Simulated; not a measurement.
# YSb: how the settings move a single-point run

How sensitive is a single-point run of YSb to its settings? A reference run comes first, then six runs with altered input. The cell is built on a prototype (CsCl type) and needn't be the phase found in nature.

Program: an electronic-structure code. Level of theory: reference: DFT, PBE, plane waves, PAW. These are calculated values, not measurements.

2 further runs of the same task are left out: 1 for a known fault of the program, 1 that didn't finish.

## Step 1: The system as given

The structure is cubic, space group Pm-3m (No. 221). Conventional cell: a = 3.802 Å, b = 3.802 Å, c = 3.802 Å, α = 90.00°, β = 90.00°, γ = 90.00°. Y (site symmetry m-3m) is surrounded by 8 Sb at 3.29 Å. Sb (site symmetry m-3m) has 8 Y at 3.29 Å as nearest neighbours.

As a file:

```cif
data_structure
_symmetry_space_group_name_H-M 'Pm-3m'
_symmetry_Int_Tables_number 221
_cell_length_a 3.8024
_cell_length_b 3.8024
_cell_length_c 3.8024
_cell_angle_alpha 90.000
_cell_angle_beta 90.000
_cell_angle_gamma 90.000
_cell_volume 54.98
loop_
_atom_site_label
_atom_site_type_symbol
_atom_site_symmetry_multiplicity
_atom_site_Wyckoff_symbol
_atom_site_fract_x
_atom_site_fract_y
_atom_site_fract_z
_atom_site_occupancy
Y1 Y 1 a 0.00000 0.00000 0.00000 1
Sb1 Sb 1 b 0.50000 0.50000 0.50000 1
```

## Step 2: Baseline

Contents of input.yaml:

```yaml
crystal:
  lattice:
    - [3.8024323448, 0.0, 0.0]
    - [0.0, 3.8024323448, 0.0]
    - [0.0, 0.0, 3.8024323448]
  atoms:
    - { symbol: "Y", position: [0.0, 0.0, 0.0] }
    - { symbol: Sb, position: [0.5, 0.5, 0.5] }
kpoints:
  mp_grid: { grid: [4, 4, 4] }
hamiltonian:
  xc: pbe
scf:
  occupations: { method: fermi_dirac, width: 0.02 }
  n_extra_bands: 4
output:
  forces: true
  stress: true
  eigenvalues: true
```

Run with:

```bash
> dft run input.yaml --threads 4 --pin off --max-ram 3686MiB --backend cpu --events-out ev --progress --plain --runs-dir out
```

What it wrote, shortened:

```text
Warning: RAYON_NUM_THREADS=4 ignored (pool sized by the plan → 4); use --threads N
scf.n_extra_bands = 4 over 13 filled bands (N_el = 26.0): the run solves 17 bands
[...]
Pseudopotentials: kind: paw
Pseudopotential: Y, paw, valence charge 11, recommended cutoff 420 eV (normal), Y.paw
Pseudopotential: Sb, paw, valence charge 15, recommended cutoff 420 eV (normal), Sb.paw
Functional definition: PBE
[...]
Crystal: 2 atoms, lattice volume = 54.977 Å³
Basis set: ecut = 420 eV, 1045 PW (Γ), exchange–correlation on 54×54×54 points (8 copies of the dense FFT grid, shifted against one another)
Bands: 17, of which v1, the nominal top of the filled ones, is band 13 counted from 1 (12 counted from 0)
Symmetry: 48 space group operations
Space group: Pm-3m (ITA 221), of the structure as read, at distance tolerance 3.8e-5 Å
k-points: 10 of 64
[...]
SCF iter   1: F=—  HF=-10334.772187 eV  |F-HF|=—  |Δ(HF+E_count)|=         —  Δρ=5.57e-3  dr2=3.44e-2  ethr=1.77e-3  ⟨swp⟩=6.0  Hψ=863  notcnv=0
[...]
SCF iter   6: F=-10334.764852 eV  HF=-10334.764852 eV  |F-HF|=1.75e-8  |Δ(HF+E_count)|=   7.32e-7  Δρ=6.97e-6  dr2=1.32e-8  ethr=3.85e-10  ⟨swp⟩=6.6  Hψ=860  notcnv=0
[...]
SCF converged after 6 iterations
Free energy (F): -10334.764852 eV
[...]
E sigma→0 (E₀):  -10334.761175 eV
Entropy (-TS):   -0.007353 eV (-3.677 meV/atom)
Fermi energy:    11.480991 eV
[...]
--- Forces (eV/Å), atoms counted from 1 ---
  atom   1  Y     -0.00000000     0.00000000     0.00000000
  atom   2  Sb     0.00000000    -0.00000000     0.00000000
[...]
--- Stress (GPa, compression-positive) ---
       -0.160942       0.000000       0.000000
        0.000000      -0.160942       0.000000
        0.000000       0.000000      -0.160942
  P = ⅓ Tr σ = -0.1609 GPa (-1.609 kbar)
--- Band table (eV; the first three rows and the last of 10) ---
  k-point 0: bands = ["-31.6189", "-16.7547", "-16.7547", "-16.7502", "-16.7502", "-16.7502", "-11.5391", "-11.5391", "-11.5391", "0.9821", "10.8903", "10.8903", "11.8902", "11.8902", "11.8902", "14.5954", "14.5954"]
[...]
```

Wall time 0.7 s (4 threads of Arm Neoverse N1, shared host); peak memory 0.31 GiB.

## Step 3: Variant: mp_grid.shift [0.5, 0.5, 0.5]

Changes to input.yaml since step 2:

```diff
@@ -9,3 +9,3 @@
 kpoints:
-  mp_grid: { grid: [4, 4, 4] }
+  mp_grid: { grid: [4, 4, 4], shift: [0.5, 0.5, 0.5] }
 hamiltonian:
```

Run with:

```bash
> dft run input.yaml --threads 4 --pin off --max-ram 3686MiB --backend cpu --events-out ev --progress --plain --runs-dir out
```

What it wrote, shortened:

```text
Warning: RAYON_NUM_THREADS=4 ignored (pool sized by the plan → 4); use --threads N
scf.n_extra_bands = 4 over 13 filled bands (N_el = 26.0): the run solves 17 bands
[...]
Pseudopotentials: kind: paw
Pseudopotential: Y, paw, valence charge 11, recommended cutoff 420 eV (normal), Y.paw
Pseudopotential: Sb, paw, valence charge 15, recommended cutoff 420 eV (normal), Sb.paw
Functional definition: PBE
[...]
Crystal: 2 atoms, lattice volume = 54.977 Å³
Basis set: ecut = 420 eV, 1045 PW (Γ), exchange–correlation on 54×54×54 points (8 copies of the dense FFT grid, shifted against one another)
Bands: 17, of which v1, the nominal top of the filled ones, is band 13 counted from 1 (12 counted from 0)
Symmetry: 48 space group operations
Space group: Pm-3m (ITA 221), of the structure as read, at distance tolerance 3.8e-5 Å
k-points: 4 of 64
[...]
SCF iter   1: F=—  HF=-10334.877178 eV  |F-HF|=—  |Δ(HF+E_count)|=         —  Δρ=8.32e-3  dr2=8.13e-2  ethr=1.77e-3  ⟨swp⟩=6.0  Hψ=349  notcnv=0
[...]
SCF iter   6: F=-10334.860699 eV  HF=-10334.860699 eV  |F-HF|=2.31e-8  |Δ(HF+E_count)|=   1.55e-6  Δρ=9.42e-6  dr2=2.45e-8  ethr=3.85e-10  ⟨swp⟩=4.2  Hψ=314  notcnv=0
[...]
SCF converged after 6 iterations
Free energy (F): -10334.860699 eV
[...]
E sigma→0 (E₀):  -10334.860699 eV
Entropy (-TS):   -0.000000 eV (-0.000 meV/atom)
Fermi energy:    11.454382 eV
[...]
--- Forces (eV/Å), atoms counted from 1 ---
  atom   1  Y     -0.00000000    -0.00000000     0.00000000
  atom   2  Sb     0.00000000     0.00000000     0.00000000
[...]
--- Stress (GPa, compression-positive) ---
        0.089816       0.000000       0.000000
        0.000000       0.089816       0.000000
       -0.000000       0.000000       0.089816
  P = ⅓ Tr σ = 0.0898 GPa (0.898 kbar)
--- Band table (eV) ---
  k-point 0: bands = ["-31.7062", "-16.7165", "-16.7163", "-16.7163", "-16.7141", "-16.7141", "-11.6479", "-11.6417", "-11.6417", "1.4364", "10.0780", "10.0780", "10.1765", "12.5387", "12.5387", "14.7719", "14.7719"]
[...]
```

Run time: 0.58 s. Hardware: 4 threads of Arm Neoverse N1, shared host; peak memory 0.3 GiB.

Changing the k-point mesh moves the energy by -47.9 meV/atom, and a gap of 0.65 eV opens on the mesh. The energy is not variational in the mesh, so the sign tells nothing. A gap read on a mesh depends on which points the mesh holds, and a coarse mesh shifts the density too.

## Step 4: Changing settings: mixing.ndim 30

Changes to input.yaml since step 2:

```diff
@@ -15,2 +15,4 @@
   n_extra_bands: 4
+  mixing: { ndim: 30 }
+  max_iter: 60
 output:
```

Run with:

```bash
> dft run input.yaml --threads 4 --pin off --max-ram 3686MiB --backend cpu --events-out ev --progress --plain --runs-dir out
```

What it wrote, shortened:

```text
Warning: RAYON_NUM_THREADS=4 ignored (pool sized by the plan → 4); use --threads N
scf.n_extra_bands = 4 over 13 filled bands (N_el = 26.0): the run solves 17 bands
[...]
Pseudopotentials: kind: paw
Pseudopotential: Y, paw, valence charge 11, recommended cutoff 420 eV (normal), Y.paw
Pseudopotential: Sb, paw, valence charge 15, recommended cutoff 420 eV (normal), Sb.paw
Functional definition: PBE
[...]
Crystal: 2 atoms, lattice volume = 54.977 Å³
Basis set: ecut = 420 eV, 1045 PW (Γ), exchange–correlation on 54×54×54 points (8 copies of the dense FFT grid, shifted against one another)
Bands: 17, of which v1, the nominal top of the filled ones, is band 13 counted from 1 (12 counted from 0)
Symmetry: 48 space group operations
Space group: Pm-3m (ITA 221), of the structure as read, at distance tolerance 3.8e-5 Å
k-points: 10 of 64
[...]
SCF iter   1: F=—  HF=-10334.772187 eV  |F-HF|=—  |Δ(HF+E_count)|=         —  Δρ=5.57e-3  dr2=3.44e-2  ethr=1.77e-3  ⟨swp⟩=6.0  Hψ=863  notcnv=0
[...]
SCF iter   6: F=-10334.764852 eV  HF=-10334.764852 eV  |F-HF|=4.45e-8  |Δ(HF+E_count)|=   5.59e-7  Δρ=9.69e-6  dr2=3.90e-8  ethr=3.85e-10  ⟨swp⟩=6.3  Hψ=828  notcnv=0
[...]
SCF converged after 6 iterations
Free energy (F): -10334.764852 eV
[...]
E sigma→0 (E₀):  -10334.761175 eV
Entropy (-TS):   -0.007353 eV (-3.677 meV/atom)
Fermi energy:    11.481022 eV
[...]
--- Forces (eV/Å), atoms counted from 1 ---
  atom   1  Y     -0.00000000    -0.00000000    -0.00000000
  atom   2  Sb    -0.00000000    -0.00000000     0.00000000
[...]
--- Stress (GPa, compression-positive) ---
       -0.160961      -0.000000       0.000000
        0.000000      -0.160961       0.000000
        0.000000       0.000000      -0.160961
  P = ⅓ Tr σ = -0.1610 GPa (-1.610 kbar)
--- Band table (eV; the first three rows and the last of 10) ---
  k-point 0: bands = ["-31.6189", "-16.7543", "-16.7543", "-16.7498", "-16.7498", "-16.7498", "-11.5391", "-11.5391", "-11.5391", "0.9822", "10.8903", "10.8903", "11.8903", "11.8903", "11.8903", "14.5954", "14.5954"]
[...]
```

It took 0.72 s on 4 threads of Arm Neoverse N1, shared host; peak memory 0.31 GiB.

Energy and cycle count are those of the reference, so the change (mixing) left the result and the number of cycles as they were.

## Step 5: Changing settings: n_extra_bands 1

Changes to input.yaml since step 2:

```diff
@@ -14,3 +14,3 @@
   occupations: { method: fermi_dirac, width: 0.02 }
-  n_extra_bands: 4
+  n_extra_bands: 1
 output:
```

Run with:

```bash
> dft run input.yaml --threads 4 --pin off --max-ram 3686MiB --backend cpu --events-out ev --progress --plain --runs-dir out
```

What it wrote, shortened:

```text
Warning: RAYON_NUM_THREADS=4 ignored (pool sized by the plan → 4); use --threads N
scf.n_extra_bands = 1 over 13 filled bands (N_el = 26.0): the run solves 14 bands
[...]
Pseudopotentials: kind: paw
Pseudopotential: Y, paw, valence charge 11, recommended cutoff 420 eV (normal), Y.paw
Pseudopotential: Sb, paw, valence charge 15, recommended cutoff 420 eV (normal), Sb.paw
Functional definition: PBE
[...]
Crystal: 2 atoms, lattice volume = 54.977 Å³
Basis set: ecut = 420 eV, 1045 PW (Γ), exchange–correlation on 54×54×54 points (8 copies of the dense FFT grid, shifted against one another)
Bands: 14, of which v1, the nominal top of the filled ones, is band 13 counted from 1 (12 counted from 0)
Symmetry: 48 space group operations
Space group: Pm-3m (ITA 221), of the structure as read, at distance tolerance 3.8e-5 Å
k-points: 10 of 64
[...]
SCF iter   1: F=—  HF=-10334.772215 eV  |F-HF|=—  |Δ(HF+E_count)|=         —  Δρ=5.58e-3  dr2=3.44e-2  ethr=1.77e-3  ⟨swp⟩=5.8  Hψ=703  notcnv=0
[...]
SCF iter   6: F=-10334.764852 eV  HF=-10334.764852 eV  |F-HF|=1.86e-8  |Δ(HF+E_count)|=   8.05e-7  Δρ=7.40e-6  dr2=1.69e-8  ethr=3.85e-10  ⟨swp⟩=6.5  Hψ=746  notcnv=0
[...]
SCF converged after 6 iterations
Free energy (F): -10334.764852 eV
[...]
E sigma→0 (E₀):  -10334.761175 eV
Entropy (-TS):   -0.007353 eV (-3.677 meV/atom)
Fermi energy:    11.480992 eV
[...]
--- Forces (eV/Å), atoms counted from 1 ---
  atom   1  Y     -0.00000000    -0.00000000     0.00000000
  atom   2  Sb     0.00000000     0.00000000     0.00000000
[...]
--- Stress (GPa, compression-positive) ---
       -0.160934       0.000000       0.000000
        0.000000      -0.160934       0.000000
        0.000000       0.000000      -0.160934
  P = ⅓ Tr σ = -0.1609 GPa (-1.609 kbar)
--- Band table (eV; the first three rows and the last of 10) ---
  k-point 0: bands = ["-31.6189", "-16.7547", "-16.7547", "-16.7501", "-16.7501", "-16.7501", "-11.5391", "-11.5391", "-11.5391", "0.9821", "10.8903", "10.8903", "11.8902", "11.8902"]
[...]
```

Wall time 0.76 s (4 threads of Arm Neoverse N1, shared host); peak memory 0.31 GiB.

Energy and cycle count are those of the reference, so the change (band count) left the result and the number of cycles as they were.

## Step 6: Variant: ecutwfc 900

Changes to input.yaml since step 2:

```diff
@@ -19 +19,3 @@
   eigenvalues: true
+basis:
+  ecutwfc: 900
```

Run with:

```bash
> dft run input.yaml --threads 4 --pin off --max-ram 3686MiB --backend cpu --events-out ev --progress --plain --runs-dir out
```

What it wrote, shortened:

```text
Warning: RAYON_NUM_THREADS=4 ignored (pool sized by the plan → 4); use --threads N
scf.n_extra_bands = 4 over 13 filled bands (N_el = 26.0): the run solves 17 bands
[...]
Pseudopotentials: kind: paw
Pseudopotential: Y, paw, valence charge 11, recommended cutoff 420 eV (normal), Y.paw
Pseudopotential: Sb, paw, valence charge 15, recommended cutoff 420 eV (normal), Sb.paw
Functional definition: PBE
[...]
Crystal: 2 atoms, lattice volume = 54.977 Å³
Basis set: ecut = 900 eV, 3407 PW (Γ), exchange–correlation on 80×80×80 points (8 copies of the dense FFT grid, shifted against one another)
Bands: 17, of which v1, the nominal top of the filled ones, is band 13 counted from 1 (12 counted from 0)
Symmetry: 48 space group operations
Space group: Pm-3m (ITA 221), of the structure as read, at distance tolerance 3.8e-5 Å
k-points: 10 of 64
[...]
SCF iter   1: F=—  HF=-10334.773632 eV  |F-HF|=—  |Δ(HF+E_count)|=         —  Δρ=5.58e-3  dr2=3.45e-2  ethr=1.77e-3  ⟨swp⟩=5.9  Hψ=923  notcnv=0
[...]
SCF iter   6: F=-10334.766601 eV  HF=-10334.766601 eV  |F-HF|=1.51e-8  |Δ(HF+E_count)|=   7.24e-7  Δρ=6.19e-6  dr2=1.03e-8  ethr=3.85e-10  ⟨swp⟩=7.0  Hψ=883  notcnv=0
[...]
SCF converged after 6 iterations
Free energy (F): -10334.766601 eV
[...]
E sigma→0 (E₀):  -10334.762924 eV
Entropy (-TS):   -0.007353 eV (-3.676 meV/atom)
Fermi energy:    11.481029 eV
[...]
--- Forces (eV/Å), atoms counted from 1 ---
  atom   1  Y      0.00000000     0.00000000     0.00000000
  atom   2  Sb     0.00000000     0.00000000     0.00000000
[...]
--- Stress (GPa, compression-positive) ---
       -0.162500       0.000000       0.000000
       -0.000000      -0.162500       0.000000
        0.000000       0.000000      -0.162500
  P = ⅓ Tr σ = -0.1625 GPa (-1.625 kbar)
--- Band table (eV; the first three rows and the last of 10) ---
  k-point 0: bands = ["-31.6188", "-16.7563", "-16.7563", "-16.7518", "-16.7518", "-16.7518", "-11.5389", "-11.5389", "-11.5389", "0.9825", "10.8904", "10.8904", "11.8902", "11.8902", "11.8902", "14.5955", "14.5955"]
[...]
```

Wall time 1.2 s (4 threads of Arm Neoverse N1, shared host); peak memory 0.41 GiB.

Changing the cutoff moves the energy by -0.9 meV/atom. More plane waves (900 against 420 eV) lower the energy, so the reference carries about that much basis error.

## Step 7: Variant: ecutwfc 300

Changes to input.yaml since step 2:

```diff
@@ -19 +19,3 @@
   eigenvalues: true
+basis:
+  ecutwfc: 300
```

Run with:

```bash
> dft run input.yaml --threads 4 --pin off --max-ram 3686MiB --backend cpu --events-out ev --progress --plain --runs-dir out
```

What it wrote, shortened:

```text
Warning: basis.ecutwfc = 300 eV is below the records' recommended 420 eV, and the density's cutoff is lower with it unless basis.ecutrho_ratio is high enough to keep the records' density cutoff: compare with a run at a higher cutoff
Warning: RAYON_NUM_THREADS=4 ignored (pool sized by the plan → 4); use --threads N
scf.n_extra_bands = 4 over 13 filled bands (N_el = 26.0): the run solves 17 bands
[...]
Pseudopotentials: kind: paw
Pseudopotential: Y, paw, valence charge 11, recommended cutoff 420 eV (normal), Y.paw
Pseudopotential: Sb, paw, valence charge 15, recommended cutoff 420 eV (normal), Sb.paw
Functional definition: PBE
[...]
Crystal: 2 atoms, lattice volume = 54.977 Å³
Basis set: ecut = 300 eV, 619 PW (Γ), exchange–correlation on 48×48×48 points (8 copies of the dense FFT grid, shifted against one another)
Bands: 17, of which v1, the nominal top of the filled ones, is band 13 counted from 1 (12 counted from 0)
Symmetry: 48 space group operations
Space group: Pm-3m (ITA 221), of the structure as read, at distance tolerance 3.8e-5 Å
k-points: 10 of 64
[...]
SCF iter   1: F=—  HF=-10334.674723 eV  |F-HF|=—  |Δ(HF+E_count)|=         —  Δρ=5.62e-3  dr2=3.24e-2  ethr=1.77e-3  ⟨swp⟩=6.1  Hψ=855  notcnv=0
[...]
SCF iter   6: F=-10334.667063 eV  HF=-10334.667063 eV  |F-HF|=1.98e-8  |Δ(HF+E_count)|=   8.45e-7  Δρ=7.89e-6  dr2=1.73e-8  ethr=3.85e-10  ⟨swp⟩=6.1  Hψ=821  notcnv=0
[...]
SCF converged after 6 iterations
Free energy (F): -10334.667063 eV
[...]
E sigma→0 (E₀):  -10334.663394 eV
Entropy (-TS):   -0.007338 eV (-3.669 meV/atom)
Fermi energy:    11.485028 eV
[...]
--- Forces (eV/Å), atoms counted from 1 ---
  atom   1  Y     -0.00000000     0.00000000     0.00000000
  atom   2  Sb     0.00000000     0.00000000     0.00000000
[...]
--- Stress (GPa, compression-positive) ---
       -0.138906      -0.000000       0.000000
        0.000000      -0.138906       0.000000
        0.000000       0.000000      -0.138906
  P = ⅓ Tr σ = -0.1389 GPa (-1.389 kbar)
--- Band table (eV; the first three rows and the last of 10) ---
  k-point 0: bands = ["-31.6212", "-16.8045", "-16.8045", "-16.7985", "-16.7985", "-16.7985", "-11.5384", "-11.5384", "-11.5384", "0.9811", "10.8928", "10.8928", "11.9021", "11.9021", "11.9021", "14.6060", "14.6060"]
[...]
```

Wall time 0.59 s (4 threads of Arm Neoverse N1, shared host); peak memory 0.29 GiB.

Changing the cutoff moves the energy by +48.9 meV/atom. The lower cutoff gives the higher energy: the smaller basis describes the state less well. The log warns that the cutoff is under what these potentials recommend, so the shift is basis error.

## Step 8: Changed: occupations.method gaussian, occupations.width 0.5

Changes to input.yaml since step 2:

```diff
@@ -13,3 +13,3 @@
 scf:
-  occupations: { method: fermi_dirac, width: 0.02 }
+  occupations: { method: gaussian, width: 0.5 }
   n_extra_bands: 4
```

Run with:

```bash
> dft run input.yaml --threads 4 --pin off --max-ram 3686MiB --backend cpu --events-out ev --progress --plain --runs-dir out
```

What it wrote, shortened:

```text
Warning: RAYON_NUM_THREADS=4 ignored (pool sized by the plan → 4); use --threads N
scf.n_extra_bands = 4 over 13 filled bands (N_el = 26.0): the run solves 17 bands
[...]
Pseudopotentials: kind: paw
Pseudopotential: Y, paw, valence charge 11, recommended cutoff 420 eV (normal), Y.paw
Pseudopotential: Sb, paw, valence charge 15, recommended cutoff 420 eV (normal), Sb.paw
Functional definition: PBE
[...]
Crystal: 2 atoms, lattice volume = 54.977 Å³
Basis set: ecut = 420 eV, 1045 PW (Γ), exchange–correlation on 54×54×54 points (8 copies of the dense FFT grid, shifted against one another)
Bands: 17, of which v1, the nominal top of the filled ones, is band 13 counted from 1 (12 counted from 0)
Symmetry: 48 space group operations
Space group: Pm-3m (ITA 221), of the structure as read, at distance tolerance 3.8e-5 Å
k-points: 10 of 64
[...]
SCF iter   1: F=—  HF=-10334.921196 eV  |F-HF|=—  |Δ(HF+E_count)|=         —  Δρ=1.62e-3  dr2=1.73e-3  ethr=1.77e-3  ⟨swp⟩=4.9  Hψ=755  notcnv=0
[...]
SCF iter   6: F=-10334.921002 eV  HF=-10334.921002 eV  |F-HF|=9.75e-10  |Δ(HF+E_count)|=   1.92e-8  Δρ=2.36e-6  dr2=2.19e-9  ethr=2.41e-10  ⟨swp⟩=3.0  Hψ=796  notcnv=0
[...]
SCF converged after 6 iterations
Free energy (F): -10334.921002 eV
[...]
E sigma→0 (E₀):  -10334.784813 eV
Entropy (-TS):   -0.272379 eV (-136.190 meV/atom)
Fermi energy:    11.550080 eV
[...]
--- Forces (eV/Å), atoms counted from 1 ---
  atom   1  Y      0.00000000    -0.00000000     0.00000000
  atom   2  Sb     0.00000000    -0.00000000     0.00000000
[...]
--- Stress (GPa, compression-positive) ---
       -0.263354       0.000000      -0.000000
        0.000000      -0.263354       0.000000
        0.000000       0.000000      -0.263354
  P = ⅓ Tr σ = -0.2634 GPa (-2.634 kbar)
--- Band table (eV; the first three rows and the last of 10) ---
  k-point 0: bands = ["-31.5134", "-16.9041", "-16.9041", "-16.9003", "-16.9003", "-16.9003", "-11.4391", "-11.4391", "-11.4391", "0.9145", "10.9147", "10.9147", "11.8327", "11.8327", "11.8327", "14.6676", "14.6676"]
[...]
```

It took 0.72 s on 4 threads of Arm Neoverse N1, shared host; peak memory 0.31 GiB.

Changing the smearing moves the energy by -11.8 meV/atom (σ→0 values).

## Step 9: Side by side

```csv
run,ending,energy change,pressure (GPa),gap (eV),force (eV/Å),cycles,time
reference,converged,0,-0.2,0.00,0.00,6,0.7 s
"1: mp_grid.shift [0.5, 0.5, 0.5]",converged,-47.9 meV/atom,0.1,0.65,0.00,6,0.58 s
2: mixing.ndim 30,converged,0.0 meV/atom,-0.2,0.00,0.00,6,0.72 s
3: n_extra_bands 1,converged,0.0 meV/atom,-0.2,0.00,0.00,6,0.76 s
4: ecutwfc 900,converged,-0.9 meV/atom,-0.2,0.00,0.00,6,1.2 s
5: ecutwfc 300,converged,+48.9 meV/atom,-0.1,0.00,0.00,6,0.59 s
"6: occupations.method gaussian, occupations.width 0.5",converged,-11.8 meV/atom (σ→0),-0.3,0.00,0.00,6,0.72 s
```

Residual by cycle in the longest SCF loop of each run; runs are numbered as in the table. The quantity is the density residual dr2, in eV.

```csv
cycle,reference,run 1,run 2,run 3,run 4,run 5,run 6
1,0.0344,0.0813,0.0344,0.0344,0.0345,0.0324,0.00173
2,0.00747,0.0113,0.00613,0.00903,0.00741,0.00756,2.6e-4
3,4.0e-4,6.9e-4,7.8e-4,4.1e-4,4.0e-4,3.1e-4,4.2e-5
4,3.0e-5,5.1e-5,1.5e-5,3.4e-5,2.7e-5,2.8e-5,2.1e-6
5,6.9e-7,1.9e-6,1.0e-6,8.9e-7,7.0e-7,9.3e-7,6.3e-8
6,1.3e-8,2.5e-8,3.9e-8,1.7e-8,1.0e-8,1.7e-8,2.2e-9
```

Run 5 ran under the cutoff that the potentials recommend, as the log warns, so basis error is mixed into its values.
